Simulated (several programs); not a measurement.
## What each method gives for GaBSb2 (ordering on zincblende)

An ordered 8-atom cell of GaBSb2 on the zincblende lattice (I-42d), relaxed with r2SCAN in the unnamed code, was computed with several methods. It is tetragonal, I-42d (No. 122); a = 5.728 Å, c = 11.163 Å in the conventional setting, 22.89 Å³ an atom. B is surrounded by 4 Sb at 2.31 Å; Sb is surrounded by 2 B at 2.31 Å and 2 Ga at 2.63 Å; Ga is surrounded by 4 Sb at 2.63 Å. The structure was generated, not taken from experiment, and needn't be the ground state; spin polarisation is off.

```
B Sb Ga
1.0
    -2.86412    2.86412    5.58145
     2.86412   -2.86412    5.58145
     2.86412    2.86412   -5.58145
B Sb Ga
2 4 2
Direct
  0.00000 0.00000 0.00000
  0.75000 0.25000 0.50000
  0.37500 0.32741 0.45241
  0.07741 0.62500 0.95241
  0.87500 0.92259 0.54759
  0.67259 0.12500 0.04759
  0.50000 0.50000 0.00000
  0.25000 0.75000 0.50000
```

Gaps and times are for a single point on this cell; volume and bulk modulus come from each method's own relaxation or energy curve at fixed shape, which is too stiff where a cell has free coordinates or axes. Times are rough, from shared hosts (Arm Neoverse V2; Intel Xeon Processor @ 2.50GHz). A dagger marks a closed or tiny gap in a crystal that DFT finds insulating: a failure of the method or a wrong SCF state. A double dagger marks a value from a curve with shape and coordinates held. PM7 (MOPAC): levels, charges or heat of formation failed a check of plausibility, so no values are given. PM6 (MOPAC), PM7 (MOPAC), GFN1-xTB (tblite), GFN2-xTB (tblite) treat a cluster of cells at its zone centre, which samples few k points: where these miss a band edge, the gap comes out too large for that reason alone. Gaps from k meshes are read at a limited set of points (mesh, symmetry points, PBE's band edges), so each method's own least gap may be somewhat smaller. xTB and the PM methods were fitted mostly to molecules, and can miss a solid's gap by electronvolts. Minimal bases can be far off for gaps. Times of the plane-wave rungs are withheld (a dash), since they come from other jobs, hosts and meshes; the meshes of hybrids and Hartree-Fock don't converge their gaps to the digits shown. GLLB-SC's gap includes the derivative discontinuity. d marks a direct gap, i an indirect one (no mark: not told apart), a dash a value that wasn't computed or didn't pass its checks.

| method | kind | gap (eV) | own volume (Å³/atom) | bulk modulus (GPa) | atoms computed | processor time |
| --- | --- | --- | --- | --- | --- | --- |
| GFN1-xTB (tblite) | tight binding | 0.00† | 22.56‡ | 86‡ | cluster | – |
| light PBE (260 eV, its own mesh) | light plane-wave | 0.36 i | – | – | 8 | 5 s |
| PM6 (MOPAC) | semi-empirical | 5.92 | – | – | cluster | – |
| GFN2-xTB (tblite) | tight binding | 1.70 | – | – | cluster | – |
| PM7 (MOPAC) | semi-empirical | – | – | – | cluster | – |
| PBE/SZV (CP2K) | small basis | 1.82 d | 23.89‡ | 74‡ | 8 | – |
| PBE | semilocal | 0.39 i | 23.44 | 66‡ | 8 | – |
| PBE/DZVP (CP2K) | small basis | 0.39 i | 23.77‡ | 67‡ | 8 | – |
| r2SCAN | semilocal | 0.56 i | 22.89 | 74‡ | 8 | – |
| GLLB-SC (GPAW) | model potential | 0.63 | – | – | 8 | – |
| PBE+SOC | semilocal | 0.23 i | – | – | 8 | – |
| HSE06 | hybrid | 0.88 i | – | – | 8 | – |
| PBE0 | hybrid | 1.49 i | – | – | 8 | – |

Against HSE06 (0.88 eV) and with closed or daggered gaps left aside, the nearest gap at the points sampled is that of GLLB-SC (GPAW) (-0.25 eV) and the farthest that of PM6 (MOPAC) (+5.04 eV). HSE06 is only a yardstick of convenience, and nearness to it can be luck.

Volumes against r2SCAN's: PBE +2.4 %.

Only the rows marked +SOC include spin-orbit coupling.
